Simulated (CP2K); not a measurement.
# SnHOF2 (SMILES [OH][Sn]([F])[F]) at AM1

Aim: the vertical ionisation energy of SnHOF2 at AM1, from 2 runs. 

The calculation is run with CP2K 2026.2.

5 further runs of the same task are left out: 2 that didn't finish, 3 set aside as unsound or not needed.

**1. The structure to begin with**

SnHOF2 has 5 atoms, charge 0, and is taken as a doublet. As SMILES, `[OH][Sn]([F])[F]`. The shape comes from GFN2-xTB, which is rough for such elements, and wasn't checked as a minimum. This is one conformer, not always the lowest.

Bond lengths: O1–Sn2 2.122 Å, Sn2–F3 2.168 Å, Sn2–F4 2.197 Å, O1–H5 0.961 Å. Angles: O1–Sn2–F3 101.4°, O1–Sn2–F4 120.0°, F3–Sn2–F4 122.3°, Sn2–O1–H5 117.3°.

**2. Energy and gradient at AM1**

Input file job.py:

```python
import numpy as np
from ase import Atoms
from ase.calculators.cp2k import CP2K

atoms = Atoms(['O', 'Sn', 'F', 'F', 'H'],
              positions=[(-0.393560, 1.462020, -0.244930),
                         (-0.260070, -0.558420, 0.389110),
                         (1.887940, -0.848090, 0.446560),
                         (-1.625920, -2.063380, -0.445490),
                         (0.391610, 2.007860, -0.145250)])
atoms.set_cell([13.5, 14.1, 10.9])
atoms.center()
template = """
&FORCE_EVAL
  METHOD Quickstep
  &DFT
    CHARGE 0
    MULTIPLICITY 2
    UNRESTRICTED_KOHN_SHAM T
    # Quickstep
    &QS
      METHOD AM1
      EPS_DEFAULT 1.0E-10
      &SE
        &COULOMB
          CUTOFF [angstrom] 50
          RC_RANGE [angstrom] 0
        &END COULOMB
        &EXCHANGE
          CUTOFF [angstrom] 50
          RC_RANGE [angstrom] 0
        &END EXCHANGE
      &END SE
    &END QS
    &POISSON
      PERIODIC NONE
      POISSON_SOLVER ANALYTIC
    &END POISSON
    &SCF
      SCF_GUESS ATOMIC
      EPS_SCF 1.0E-06
      MAX_SCF 30
      &OT ON
        MINIMIZER DIIS
        PRECONDITIONER FULL_ALL
      &END OT
      &OUTER_SCF
        EPS_SCF 1.0E-06
        MAX_SCF 10
      &END OUTER_SCF
    &END SCF
    &PRINT
      &MOMENTS
        PERIODIC F
        REFERENCE COM
        MAX_MOMENT 1
      &END MOMENTS
      &MO_CUBES
        NLUMO 3
        NHOMO -1
        WRITE_CUBE F
      &END MO_CUBES
      &HIRSHFELD OFF
      &END HIRSHFELD
    &END PRINT
  &END DFT
  &SUBSYS
  &END SUBSYS
&END FORCE_EVAL
"""
cp2k = CP2K(command="cp2k.psmp -s", label="mol", inp=template, basis_set=None, basis_set_file=None, potential_file=None, pseudo_potential=None, xc=None, cutoff=None, max_scf=None, charge=None, uks=False,
            force_eval_method=None, print_level="LOW", poisson_solver=None, stress_tensor=False)
atoms.calc = cp2k
print("E / eV:", round(atoms.get_potential_energy(), 6))
forces = atoms.get_forces()
print(np.array2string(forces, precision=5, suppress_small=True))
print("largest force / (eV/A): %.4f" % np.linalg.norm(forces, axis=1).max())
```

On the command line:

```bash
$ OMP_NUM_THREADS=1 python job.py
```

Output:

```text
E / eV: -1385.970625
[[ 0.23368 -0.73538  0.20143]
 [ 1.41391 -1.04777 -1.04392]
 [-3.32943  0.31948 -0.21837]
 [ 2.07475  2.19693  1.0193 ]
 [-0.3929  -0.73326  0.04156]]
largest force / (eV/A): 3.3518
```

mol.out, cut to the lines that bear on the results:

```text
CP2K| version string:                                       CP2K version 2026.2
[...]
 GLOBAL| Method name                                                        CP2K
[...]
 GLOBAL| Run type                                                   ENERGY_FORCE
[...]
 *** WARNING in qs_kind_types.F:2264 :: Information provided in the input ***
 *** file regarding BASIS for KIND <O> will be ignored!                   ***
 *** WARNING in qs_kind_types.F:2264 :: Information provided in the input ***
 *** file regarding BASIS for KIND <Sn> will be ignored!                  ***
 *** WARNING in qs_kind_types.F:2264 :: Information provided in the input ***
 *** file regarding BASIS for KIND <F> will be ignored!                   ***
 *** WARNING in qs_kind_types.F:2264 :: Information provided in the input ***
 *** file regarding BASIS for KIND <H> will be ignored!                   ***
[...]
  *** SCF run converged in    12 steps ***
[...]
 SE_DIPOLE| Moment [Debye]          0.35671451      -0.71075872      -2.04382773
 SE_DIPOLE| Derivative [a.u.]       0.00000000       0.00000000       0.00000000
 *** WARNING in qs_scf_post_se.F:140 :: Printing of MO cube files not ***
 *** implemented for Semi-Empirical method.                           ***
 ENERGY| Total FORCE_EVAL ( QS ) energy [hartree]            -50.933485479663446
[...]
```

Wall time 2.3 s (1 thread of Arm Neoverse N1, shared host); peak memory 0.14 GiB.

**3. The singlet cation, same level**

Input file cp2k_ase.py:

```python
import numpy as np
from ase import Atoms
from ase.calculators.cp2k import CP2K

atoms = Atoms(['O', 'Sn', 'F', 'F', 'H'],
              positions=[(-0.393560, 1.462020, -0.244930),
                         (-0.260070, -0.558420, 0.389110),
                         (1.887940, -0.848090, 0.446560),
                         (-1.625920, -2.063380, -0.445490),
                         (0.391610, 2.007860, -0.145250)])
atoms.set_cell([13.5, 14.1, 10.9])
atoms.center()
cp2k_input = """
&FORCE_EVAL
 METHOD Quickstep
 &DFT
  CHARGE 1
  MULTIPLICITY 1
  &QS
   METHOD AM1
   EPS_DEFAULT 1.0E-10
   &SE
    &COULOMB
     CUTOFF [angstrom] 50
     RC_RANGE [angstrom] 0
    &END COULOMB
    &EXCHANGE
     CUTOFF [angstrom] 50
     RC_RANGE [angstrom] 0
    &END EXCHANGE
   &END SE
  &END QS
  &POISSON
   PERIODIC NONE
   POISSON_SOLVER ANALYTIC
  &END POISSON
  &SCF
   SCF_GUESS ATOMIC
   EPS_SCF 1.0E-06
   MAX_SCF 150
   ADDED_MOS 4
   &DIAGONALIZATION
    ALGORITHM STANDARD
   &END DIAGONALIZATION
   &MIXING
    METHOD DIRECT_P_MIXING
    ALPHA 0.4
   &END MIXING
  &END SCF
  &PRINT
   &MOMENTS
    PERIODIC F
    REFERENCE COM
    MAX_MOMENT 1
   &END MOMENTS
   &MO ON
    ENERGIES T
    OCCUPATION_NUMBERS T
    NDIGITS 6
    &EACH
     QS_SCF 0
    &END EACH
    ADD_LAST NUMERIC
   &END MO
   &HIRSHFELD OFF
   &END HIRSHFELD
  &END PRINT
 &END DFT
 &SUBSYS
 &END SUBSYS
&END FORCE_EVAL
"""
calculator = CP2K(command="cp2k.psmp -s", label="calc", inp=cp2k_input, basis_set=None, basis_set_file=None, potential_file=None, pseudo_potential=None, xc=None, cutoff=None, max_scf=None, charge=None, uks=False,
            force_eval_method=None, print_level="LOW", poisson_solver=None, stress_tensor=False)
atoms.calc = calculator
print("E / eV:", round(atoms.get_potential_energy(), 6))
forces = atoms.get_forces()
print(np.array2string(forces, precision=5, suppress_small=True))
print("largest force / (eV/A): %.4f" % np.linalg.norm(forces, axis=1).max())
```

On the command line:

```bash
$ OMP_NUM_THREADS=1 python cp2k_ase.py
```

Output:

```text
E / eV: -1375.57862
[[-0.34876 -2.0057   0.56602]
 [ 1.89663 -0.9278  -2.78332]
 [-4.31877  0.33008  0.06586]
 [ 2.71832  3.01506  1.8794 ]
 [ 0.05258 -0.41164  0.27204]]
largest force / (eV/A): 4.4735
```

calc.out, cut to the lines that bear on the results:

```text
CP2K| version string:                                       CP2K version 2026.2
[...]
 GLOBAL| Method name                                                        CP2K
[...]
 GLOBAL| Run type                                                   ENERGY_FORCE
[...]
 *** WARNING in qs_kind_types.F:2264 :: Information provided in the input ***
 *** file regarding BASIS for KIND <O> will be ignored!                   ***
 *** WARNING in qs_kind_types.F:2264 :: Information provided in the input ***
 *** file regarding BASIS for KIND <Sn> will be ignored!                  ***
 *** WARNING in qs_kind_types.F:2264 :: Information provided in the input ***
 *** file regarding BASIS for KIND <F> will be ignored!                   ***
 *** WARNING in qs_kind_types.F:2264 :: Information provided in the input ***
 *** file regarding BASIS for KIND <H> will be ignored!                   ***
[...]
  *** SCF run converged in    21 steps ***
[...]
 SE_DIPOLE| Moment [Debye]          0.47779956      -1.41975854      -2.38260214
 SE_DIPOLE| Derivative [a.u.]       0.00000000       0.00000000       0.00000000
 ENERGY| Total FORCE_EVAL ( QS ) energy [hartree]            -50.551586326525836
[...]
```

It took 1.5 s on 1 thread of Arm Neoverse N1, shared host; peak memory 0.14 GiB.

**4. Summary of results**

At AM1:

```
                                          quantity           value
                      doublet SnHOF2: total energy    -50.93349 Eh
                     doublet SnHOF2: dipole moment          2.19 D
                 doublet SnHOF2: heat of formation  -82.9 kcal/mol
                      singlet cation: total energy    -50.55159 Eh
                       singlet cation: HOMO energy       -18.17 eV
                       singlet cation: LUMO energy       -10.09 eV
                     singlet cation: HOMO–LUMO gap         8.08 eV
                 singlet cation: heat of formation  156.8 kcal/mol
vertical ionisation energy (to the singlet cation)       10.392 eV
```

**Reading.** Removing an electron at fixed nuclei costs 10.39 eV (1003 kJ/mol). Only the singlet of the ionised species was computed; a triplet could lie lower.
